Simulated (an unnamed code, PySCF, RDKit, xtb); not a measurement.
# C4H10OSi: ranking a sample of isomers

Which of a sample of isomers of C4H10OSi is the most stable in the gas at 298.15 K, and what are its properties? The sample is small against all isomers, and the most stable one of this formula need not be in it.

The funnel: GFN2-xTB relaxations, single points with a density functional, relaxations at r2SCAN-D4/def2-SVP, harmonic vibrations (at GFN2-xTB), and a last energy at a higher level. All values are calculated.

## (1) Candidates

Isomers were taken from a list of plausible structures; this is a sample, not all of them. That gives 5 candidates.

```
label                    SMILES     spin
 c149   O[C@H]1C[C@H]([SiH3])C1  singlet
 c329  O[C@H]1C[C@@H]([SiH3])C1  singlet
 c704           OC1([SiH3])CCC1  singlet
 c857    O[C@@H]1CC[C@H]1[SiH3]  singlet
 c992   O[C@@H]1CC[C@@H]1[SiH3]  singlet
```

Candidates are built by distance geometry, with a force field where one applies, in up to four conformers (letters a to d).

## (2) Cheap relaxation of all starts

All 13 starts are relaxed the same way. One of them, c329b (taken from a list of positional isomers, embedded by distance geometry and MMFF94), in full:

File start.xyz:

```xyz
16
c329b
C      0.010252    -1.087656    -1.337223
C     -0.382479    -1.698616     0.012101
C      0.960152    -1.235467     0.533010
C      1.478430    -1.217499    -0.945267
O     -0.346426    -1.840408    -2.528324
Si     1.917624    -2.364467     1.748285
H     -0.040216    -2.720348    -2.408980
H     -0.300984    -0.063771    -1.458687
H     -1.244691    -1.276102     0.462059
H     -0.487814    -2.844128    -0.036761
H      0.906827    -0.229524     0.965345
H      1.135017    -2.408882     3.078218
H      1.974332    -3.741113     1.214736
H      3.268185    -1.870294     2.035616
H      2.144457    -0.399422    -1.183332
H      2.024616    -2.136956    -1.236708
```

The run is started by

```console
$ xtb start.xyz --gfn 2 --opt
```

The program printed, shortened:

```text
* xtb version 6.7.1
[...]
          :  # basis functions                  40          :
[...]
          :  # electrons                        36          :
[...]
          :  Hamiltonian                  GFN2-xTB          :
[...]
          :  net charge                          0          :
          :  unpaired electrons                  0          :
[...]
   *** convergence criteria satisfied after 11 iterations ***
[...]
   *** GEOMETRY OPTIMIZATION CONVERGED AFTER 12 ITERATIONS ***
[...]
   *** convergence criteria satisfied after 3 iterations ***
[...]
         ::                     SUMMARY                     ::
         :::::::::::::::::::::::::::::::::::::::::::::::::::::
         :: total energy             -19.436543304326 Eh    ::
         :: gradient norm              0.000300424847 Eh/a0 ::
         :: HOMO-LUMO gap              5.587544555323 eV    ::
         ::.................................................::
         :: SCC energy               -19.650953731172 Eh    ::
         :: -> isotropic ES            0.037065560813 Eh    ::
         :: -> anisotropic ES          0.004952400408 Eh    ::
         :: -> anisotropic XC          0.006030167088 Eh    ::
         :: -> dispersion             -0.010430842871 Eh    ::
         :: repulsion energy           0.214410426846 Eh    ::
         :: add. restraining           0.000000000000 Eh    ::
         :: total charge              -0.000000000000 e     ::
         :::::::::::::::::::::::::::::::::::::::::::::::::::::
[...]
        18        2.0000           -0.3902614             -10.6196 (HOMO)
        19                         -0.1849229              -5.0320 (LUMO)
[...]
          | TOTAL ENERGY              -19.436543304326 Eh   |
          | GRADIENT NORM               0.000300424847 Eh/α |
          | HOMO-LUMO GAP               5.587544555323 eV   |
           -------------------------------------------------
[...]
```

## (3) Distinct minima at GFN2-xTB

13 of the 13 relaxations converged; 2 ended on a minimum already found. 11 distinct structures remain:

```csv
label,start,SMILES after,spin,energy (kcal/mol)
c992b,drawn,O[C@@H]1CC[C@@H]1[SiH3],singlet,0.0
c992a,drawn,O[C@@H]1CC[C@@H]1[SiH3],singlet,0.1
c992c,drawn,O[C@@H]1CC[C@@H]1[SiH3],singlet,0.5
c857b,drawn,O[C@@H]1CC[C@H]1[SiH3],singlet,0.7
c329b,drawn,O[C@H]1C[C@@H]([SiH3])C1,singlet,1.1
c149a,drawn,O[C@H]1C[C@H]([SiH3])C1,singlet,1.3
c857a,drawn,O[C@@H]1CC[C@H]1[SiH3],singlet,2.3
c704a,drawn,OC1([SiH3])CCC1,singlet,2.5
c329a,drawn,O[C@H]1C[C@@H]([SiH3])C1,singlet,2.7
c149b,drawn,O[C@H]1C[C@H]([SiH3])C1,singlet,2.8
c329c,drawn,O[C@H]1C[C@@H]([SiH3])C1,singlet,3.0
```

## (4) Screening with a density functional

A choice of the minima (the low ones first, few conformers of a pattern, up to a cap) and the lowest that fell apart get a single point at r2SCAN-D4/def2-SVP on the tight-binding geometry, and one at HF/STO-3G for comparison. The lowest singlets are also tried as triplets at the same geometry (label ending in t). Within 40 kcal/mol but not screened, among others: c992c, c329c. The first, c992b:

File input.yaml:

```yaml
basis:
  gaussian: {orbitals: def2-SVP}
crystal:
  periodic: [false, false, false]
  atoms:
    - symbol: C
      position_ang: [0.195729, 0.246856, -2.086669]
    - symbol: C
      position_ang: [0.448293, 1.618196, -2.737038]
    - symbol: C
      position_ang: [-0.601885, 2.238155, -1.805961]
    - symbol: C
      position_ang: [-0.618592, 0.941227, -0.971844]
    - symbol: O
      position_ang: [1.305337, -0.521277, -1.717977]
    - symbol: Si
      position_ang: [0.262669, 1.040783, 0.707813]
    - symbol: H
      position_ang: [1.958848, 0.055362, -1.305722]
    - symbol: H
      position_ang: [-0.411629, -0.415897, -2.708225]
    - symbol: H
      position_ang: [1.456639, 1.980966, -2.537246]
    - symbol: H
      position_ang: [0.254585, 1.688274, -3.805397]
    - symbol: H
      position_ang: [-0.293157, 3.142392, -1.283584]
    - symbol: H
      position_ang: [-1.547874, 2.432939, -2.308541]
    - symbol: H
      position_ang: [-1.616047, 0.518144, -0.838863]
    - symbol: H
      position_ang: [1.566895, 1.700272, 0.542410]
    - symbol: H
      position_ang: [0.450558, -0.297929, 1.259573]
    - symbol: H
      position_ang: [-0.559417, 1.867031, 1.593699]
hamiltonian: {xc: r2scan, dispersion: d4}
scf: {lower_state_search: off}
output: {orbitals: {seedname: orbitals}}
```

The run is started by

```console
$ dft run input.yaml --threads 2 --pin off --max-ram 5220MiB --events-out events.jsonl --progress --plain --runs-dir runs
```

The program printed, shortened:

```text
Warning: RAYON_NUM_THREADS=2 ignored (pool sized by the plan → 2); use --threads N
Functional definition: r2SCAN
  name "r2SCAN"
[...]
1551 factors; their error is unknown
[...]
mean field -14223.07786360 eV, -522.6884707388 hartree, gradient 9.1e-6 eV, S^2 0.000000; 0 other end points of the search recorded, 0 dependent functions left out
reference -14223.07787496 eV, -522.6884711564 hartree; 28, 28 occupied and 110, 110 virtual orbitals, 1551 factors
Total energy: -14223.17538122 eV, -522.6920544454 hartree
Checks for a lower state left out: stability, starts, cluster_reference, orbital_swaps, neighbouring_geometries, increment
```

Wall time 9 s (2 threads of AMD EPYC (Zen 3), shared host); peak memory 0.18 GiB.

Relative energies in kcal/mol, each column from its lowest structure that stays in one piece:

```csv
label,SMILES,spin,GFN2-xTB,HF/STO-3G,r2SCAN-D4/def2-SVP
c992b,O[C@@H]1CC[C@@H]1[SiH3],singlet,0.0,1.3,0.0
c992a,O[C@@H]1CC[C@@H]1[SiH3],singlet,0.1,1.0,0.5
c857a,O[C@@H]1CC[C@H]1[SiH3],singlet,2.3,0.9,1.0
c329b,O[C@H]1C[C@@H]([SiH3])C1,singlet,1.1,0.4,1.3
c857b,O[C@@H]1CC[C@H]1[SiH3],singlet,0.7,0.0,1.3
c329a,O[C@H]1C[C@@H]([SiH3])C1,singlet,2.7,0.9,1.7
c149a,O[C@H]1C[C@H]([SiH3])C1,singlet,1.3,0.8,1.8
c149b,O[C@H]1C[C@H]([SiH3])C1,singlet,2.8,1.5,1.9
c704a,OC1([SiH3])CCC1,singlet,2.5,3.9,3.8
c992bt,O[C@@H]1CC[C@@H]1[SiH3],triplet,–,–,157.8
```

## (5) Third filter: density-functional geometries

5 candidates are relaxed at r2SCAN-D4/def2-SVP (chosen among the lowest in one piece, one conformer a pattern). The first, c992b:

input.yaml, as its differences from that of step 4:

```diff
@@ -1,3 +1 @@
-basis:
-  gaussian: {orbitals: def2-SVP}
 crystal:
@@ -37,4 +35,11 @@
       position_ang: [-0.559417, 1.867031, 1.593699]
-hamiltonian: {xc: r2scan, dispersion: d4}
-scf: {lower_state_search: off}
-output: {orbitals: {seedname: orbitals}}
+basis:
+  gaussian:
+    orbitals: def2-SVP
+scf:
+  lower_state_search: off
+relax:
+  f_tol: 0.006
+hamiltonian:
+  xc: {name: r2SCAN}
+  dispersion: d4
```

The run is started by

```console
$ dft run input.yaml --threads 2 --pin off --max-ram 5220MiB --events-out events.jsonl --progress --plain --runs-dir runs
```

The program printed, shortened:

```text
Warning: RAYON_NUM_THREADS=2 ignored (pool sized by the plan → 2); use --threads N
[...]
[... 2 set-up lines as earlier in the session ...]
[...]
1551 factors; their error is unknown
[...]
mean field -14223.07786111 eV, -522.6884706472 hartree, gradient 7.6e-6 eV, S^2 0.000000; 0 other end points of the search recorded, 0 dependent functions left out
[...]
reference -14223.07787247 eV, -522.6884710649 hartree; 28, 28 occupied and 110, 110 virtual orbitals, 1551 factors
[...]
Atom 12 at    -1.608262     0.438742    -0.751590 Å, force    -0.001176    -0.000284    -0.000784 eV/Å
Atom 13 at     1.677963     1.583185     0.457478 Å, force     0.000047     0.000612    -0.000155 eV/Å
Atom 14 at     0.382160    -0.242573     1.386600 Å, force     0.000906    -0.001132     0.000310 eV/Å
Atom 15 at    -0.420439     2.046142     1.564414 Å, force     0.000429    -0.000870     0.000290 eV/Å
Dipole moment:    -0.066700     0.273540    -0.113904 e Å
Checks for a lower state left out: stability, starts, cluster_reference, orbital_swaps, neighbouring_geometries, increment
```

Wall time 1.9 min (2 threads of AMD EPYC (Zen 3), shared host); peak memory 0.19 GiB.

Energy change by step (eV): 0.0000, -0.0719, -0.0832, -0.0880, -0.0935, -0.0962, -0.0981, -0.0983, -0.0983, -0.0983.

After the run. Bond lengths: C1–C2 1.543 Å, C2–C3 1.546 Å, C1–C4 1.564 Å, C3–C4 1.558 Å, C1–O5 1.401 Å, C4–Si6 1.887 Å, O5–H7 0.968 Å, C1–H8 1.103 Å, C2–H9 1.104 Å, C2–H10 1.101 Å, C3–H11 1.102 Å, C3–H12 1.102 Å, C4–H13 1.105 Å, Si6–H14 1.500 Å, Si6–H15 1.492 Å, Si6–H16 1.495 Å. Some angles: C1–C2–C3 88.8°, C2–C1–C4 89.1°, C2–C1–O5 119.6°, C4–C1–O5 120.2°, C2–C3–C4 89.2°, C1–C4–C3 87.6°, C1–C4–Si6 114.4°, C3–C4–Si6 115.6°, C1–C2–H9 110.2°, C1–C2–H10 118.2°.

## (6) The relaxed candidates

```
label     spin  r2SCAN-D4/def2-SVP (kcal/mol)  r2SCAN-D4/def2-SVP, relaxed (kcal/mol)     time
c992b  singlet                            0.0                                     0.0  1.9 min
c329b  singlet                            1.3                                     0.8  2.1 min
c857a  singlet                            1.0                                     0.9    2 min
c149a  singlet                            1.8                                     1.6  1.8 min
c704a  singlet                            3.8                                     3.6  2.2 min
```

c992b: Bond lengths: C1–C2 1.543 Å, C2–C3 1.546 Å, C1–C4 1.564 Å, C3–C4 1.558 Å, C1–O5 1.401 Å, C4–Si6 1.887 Å, O5–H7 0.968 Å, C1–H8 1.103 Å, C2–H9 1.104 Å, C2–H10 1.101 Å, C3–H11 1.102 Å, C3–H12 1.102 Å, C4–H13 1.105 Å, Si6–H14 1.500 Å, Si6–H15 1.492 Å, Si6–H16 1.495 Å. Some angles: C1–C2–C3 88.8°, C2–C1–C4 89.1°, C2–C1–O5 119.6°, C4–C1–O5 120.2°, C2–C3–C4 89.2°, C1–C4–C3 87.6°, C1–C4–Si6 114.4°, C3–C4–Si6 115.6°, C1–C2–H9 110.2°, C1–C2–H10 118.2°.

c329b: Bond lengths: C1–C2 1.546 Å, C2–C3 1.557 Å, C1–C4 1.546 Å, C3–C4 1.557 Å, C1–O5 1.395 Å, C3–Si6 1.882 Å, O5–H7 0.967 Å, C1–H8 1.104 Å, C2–H9 1.102 Å, C2–H10 1.106 Å, C3–H11 1.105 Å, Si6–H12 1.496 Å, Si6–H13 1.497 Å, Si6–H14 1.496 Å, C4–H15 1.102 Å, C4–H16 1.106 Å. Some angles: C1–C2–C3 87.7°, C2–C1–C4 88.7°, C2–C1–O5 120.6°, C4–C1–O5 120.6°, C2–C3–C4 87.9°, C2–C3–Si6 119.5°, C4–C3–Si6 119.5°, C1–C4–C3 87.7°, C1–C2–H9 119.1°, C1–C2–H10 109.9°.

c857a: Bond lengths: C1–C2 1.533 Å, C2–C3 1.545 Å, C1–C4 1.566 Å, C3–C4 1.557 Å, C1–O5 1.398 Å, C4–Si6 1.882 Å, O5–H7 0.966 Å, C1–H8 1.111 Å, C2–H9 1.102 Å, C2–H10 1.102 Å, C3–H11 1.103 Å, C3–H12 1.100 Å, C4–H13 1.105 Å, Si6–H14 1.497 Å, Si6–H15 1.498 Å, Si6–H16 1.495 Å. Some angles: C1–C2–C3 88.6°, C2–C1–C4 88.7°, C2–C1–O5 114.8°, C4–C1–O5 119.1°, C2–C3–C4 88.5°, C1–C4–C3 87.0°, C1–C4–Si6 120.1°, C3–C4–Si6 121.0°, C1–C2–H9 118.5°, C1–C2–H10 108.4°.

c149a: Bond lengths: C1–C2 1.547 Å, C2–C3 1.559 Å, C1–C4 1.547 Å, C3–C4 1.559 Å, C1–O5 1.395 Å, C3–Si6 1.887 Å, O5–H7 0.967 Å, C1–H8 1.103 Å, C2–H9 1.103 Å, C2–H10 1.105 Å, C3–H11 1.104 Å, Si6–H12 1.496 Å, Si6–H13 1.497 Å, Si6–H14 1.496 Å, C4–H15 1.103 Å, C4–H16 1.105 Å. Some angles: C1–C2–C3 88.1°, C2–C1–C4 89.0°, C2–C1–O5 120.3°, C4–C1–O5 120.3°, C2–C3–C4 88.2°, C2–C3–Si6 115.2°, C4–C3–Si6 115.2°, C1–C4–C3 88.1°, C1–C2–H9 118.4°, C1–C2–H10 110.2°.

## (7) Vibrations and thermal terms

The lowest few in one piece go on as finalists. In this search the thermal terms come from GFN2-xTB at its own nearest minimum. The first, c992b:

File start.xyz:

```xyz
16
c992b
C      0.198753     0.256266    -2.106866
C      0.492601     1.663478    -2.668742
C     -0.682819     2.209181    -1.826505
C     -0.633155     0.915731    -0.958922
O      1.263258    -0.602755    -1.802513
Si     0.286957     1.069033     0.681518
H      1.974359    -0.069372    -1.420533
H     -0.466772    -0.313879    -2.777033
H      1.461819     2.031076    -2.288304
H      0.473457     1.802997    -3.761041
H     -0.533175     3.178087    -1.322529
H     -1.615752     2.270154    -2.409005
H     -1.608262     0.438742    -0.751590
H      1.677963     1.583185     0.457478
H      0.382160    -0.242573     1.386600
H     -0.420439     2.046142     1.564414
```

The run is started by

```console
$ xtb start.xyz --gfn 2 --ohess tight
```

The program printed, shortened:

```text
[...]
         ::                     SUMMARY                     ::
         :::::::::::::::::::::::::::::::::::::::::::::::::::::
         :: total energy             -19.438323373091 Eh    ::
         :: gradient norm              0.000143634334 Eh/a0 ::
         :: HOMO-LUMO gap              5.667042186983 eV    ::
         ::.................................................::
         :: SCC energy               -19.653046661759 Eh    ::
         :: -> isotropic ES            0.037461297132 Eh    ::
         :: -> anisotropic ES          0.004228666948 Eh    ::
         :: -> anisotropic XC          0.005786395291 Eh    ::
         :: -> dispersion             -0.010889798050 Eh    ::
         :: repulsion energy           0.214723288668 Eh    ::
         :: add. restraining           0.000000000000 Eh    ::
         :: total charge               0.000000000000 e     ::
         :::::::::::::::::::::::::::::::::::::::::::::::::::::
[...]
          | TOTAL ENERGY              -19.438323373092 Eh   |
          | TOTAL ENTHALPY            -19.302565501069 Eh   |
          | TOTAL FREE ENERGY         -19.342708824402 Eh   |
          | GRADIENT NORM               0.000143667503 Eh/α |
[...]
```

## (8) Zero-point energy and free-energy terms

As xtb prints them, at 298.15 K, with its own treatment of low modes:

| label | SMILES | spin | lowest mode (cm⁻¹) | zero-point (kcal/mol) | G − E (kcal/mol) |
| --- | --- | --- | --- | --- | --- |
| c992b | O[C@@H]1CC[C@@H]1[SiH3] | singlet | 74 | 79.8 | 60.0 |
| c329b | O[C@H]1C[C@@H]([SiH3])C1 | singlet | 52 | 79.7 | 59.7 |
| c857a | O[C@@H]1CC[C@H]1[SiH3] | singlet | 78 | 79.5 | 59.4 |
| c149a | O[C@H]1C[C@H]([SiH3])C1 | singlet | 68 | 79.7 | 59.8 |
| c704a | OC1([SiH3])CCC1 | singlet | 105 | 79.4 | 59.5 |

## (9) The final energy

Each finalist gets a single point at CCSD(T)/def2-SVP + MP2/def2-TZVPP - MP2/def2-SVP.

c992b, CCSD(T)/def2-SVP:

File input.yaml:

```yaml
crystal:
  periodic: [false, false, false]
  atoms:
    - symbol: C
      position_ang: [0.198753, 0.256266, -2.106866]
    - symbol: C
      position_ang: [0.492601, 1.663478, -2.668742]
    - symbol: C
      position_ang: [-0.682819, 2.209181, -1.826505]
    - symbol: C
      position_ang: [-0.633155, 0.915731, -0.958922]
    - symbol: O
      position_ang: [1.263258, -0.602755, -1.802513]
    - symbol: Si
      position_ang: [0.286957, 1.069033, 0.681518]
    - symbol: H
      position_ang: [1.974359, -0.069372, -1.420533]
    - symbol: H
      position_ang: [-0.466772, -0.313879, -2.777033]
    - symbol: H
      position_ang: [1.461819, 2.031076, -2.288304]
    - symbol: H
      position_ang: [0.473457, 1.802997, -3.761041]
    - symbol: H
      position_ang: [-0.533175, 3.178087, -1.322529]
    - symbol: H
      position_ang: [-1.615752, 2.270154, -2.409005]
    - symbol: H
      position_ang: [-1.608262, 0.438742, -0.751590]
    - symbol: H
      position_ang: [1.677963, 1.583185, 0.457478]
    - symbol: H
      position_ang: [0.382160, -0.242573, 1.386600]
    - symbol: H
      position_ang: [-0.420439, 2.046142, 1.564414]
basis:
  gaussian: {orbitals: def2-SVP}
magnetization: {spin_polarized: false}
correlation: {method: ccsd_t, frozen_orbitals: {Si: 5, H: 0, C: 1, O: 1}}
```

The run is started by

```console
$ dft run input.yaml --threads 2 --pin off --max-ram 5220MiB --events-out events.jsonl --progress --plain --runs-dir runs
```

The program printed, shortened:

```text
Warning: RAYON_NUM_THREADS=2 ignored (pool sized by the plan → 2); use --threads N
Functional definition: HF
  name "HF"
[...]
1399 factors; integrals over basis functions are off by at most 1.2e-3 eV
[...]
mean field -14171.25788839 eV, -520.7841217746 hartree, gradient 2.7e-6 eV, S^2 0.000000; 0 other end points of the search recorded, 0 dependent functions left out
10 core orbitals not correlated: weight in the atoms' cores, before any rotation towards them, 1.000 or more for the frozen orbitals, at most 0.000 for the correlated occupied ones
reference -14171.25788839 eV, -520.7841217746 hartree; 18, 18 occupied and 110, 110 virtual orbitals, 1399 factors
second order -23.12545178 eV of doubles, -0.00000000 eV of singles
cycle   1  -24.24158451 eV  change    -1.1e0 eV  update   1.0e-1
[...]
cycle   9  -25.01327722 eV  change   -1.9e-6 eV  update   1.3e-5
perturbative correction -0.76574853 eV, -0.0281407396 hartree
Total energy: -14197.03691414 eV, -521.7314834973 hartree
```

It took 98 s on 2 threads of AMD EPYC (Zen 3), shared host; peak memory 1.1 GiB.

## (10) c992b at MP2/def2-TZVPP

File input.yaml:

```yaml
crystal:
  periodic: [false, false, false]
  atoms:
    - {symbol: C, position_ang: [0.198753, 0.256266, -2.106866]}
    - {symbol: C, position_ang: [0.492601, 1.663478, -2.668742]}
    - {symbol: C, position_ang: [-0.682819, 2.209181, -1.826505]}
    - {symbol: C, position_ang: [-0.633155, 0.915731, -0.958922]}
    - {symbol: O, position_ang: [1.263258, -0.602755, -1.802513]}
    - {symbol: Si, position_ang: [0.286957, 1.069033, 0.681518]}
    - {symbol: H, position_ang: [1.974359, -0.069372, -1.420533]}
    - {symbol: H, position_ang: [-0.466772, -0.313879, -2.777033]}
    - {symbol: H, position_ang: [1.461819, 2.031076, -2.288304]}
    - {symbol: H, position_ang: [0.473457, 1.802997, -3.761041]}
    - {symbol: H, position_ang: [-0.533175, 3.178087, -1.322529]}
    - {symbol: H, position_ang: [-1.615752, 2.270154, -2.409005]}
    - {symbol: H, position_ang: [-1.608262, 0.438742, -0.751590]}
    - {symbol: H, position_ang: [1.677963, 1.583185, 0.457478]}
    - {symbol: H, position_ang: [0.382160, -0.242573, 1.386600]}
    - {symbol: H, position_ang: [-0.420439, 2.046142, 1.564414]}
basis:
  gaussian:
    orbitals: def2-TZVPP
correlation:
  method: mp2
  frozen_orbitals: {Si: 5, H: 0, C: 1, O: 1}
```

The run is started by

```console
$ dft run input.yaml --threads 2 --pin off --max-ram 5220MiB --events-out events.jsonl --progress --plain --runs-dir runs
```

The program printed, shortened:

```text
Warning: RAYON_NUM_THREADS=2 ignored (pool sized by the plan → 2); use --threads N
[... 2 set-up lines as earlier in the session ...]
[...]
1979 factors; integrals over basis functions are off by at most 9.8e-4 eV
[...]
mean field -14181.15595308 eV, -521.1478689430 hartree, gradient 1.7e-6 eV, S^2 0.000000; 0 other end points of the search recorded, 0 dependent functions left out
10 core orbitals not correlated: weight in the atoms' cores, before any rotation towards them, 1.000 or more for the frozen orbitals, at most 0.000 for the correlated occupied ones
reference -14181.15595308 eV, -521.1478689430 hartree; 18, 18 occupied and 309, 309 virtual orbitals, 1979 factors
second order -28.59840809 eV of doubles, -0.00000000 eV of singles
Total energy: -14209.75436117 eV, -522.1988410556 hartree
```

It took 56 s on 2 threads of AMD EPYC (Zen 3), shared host; peak memory 1.2 GiB.

[end of part 1 of 2]
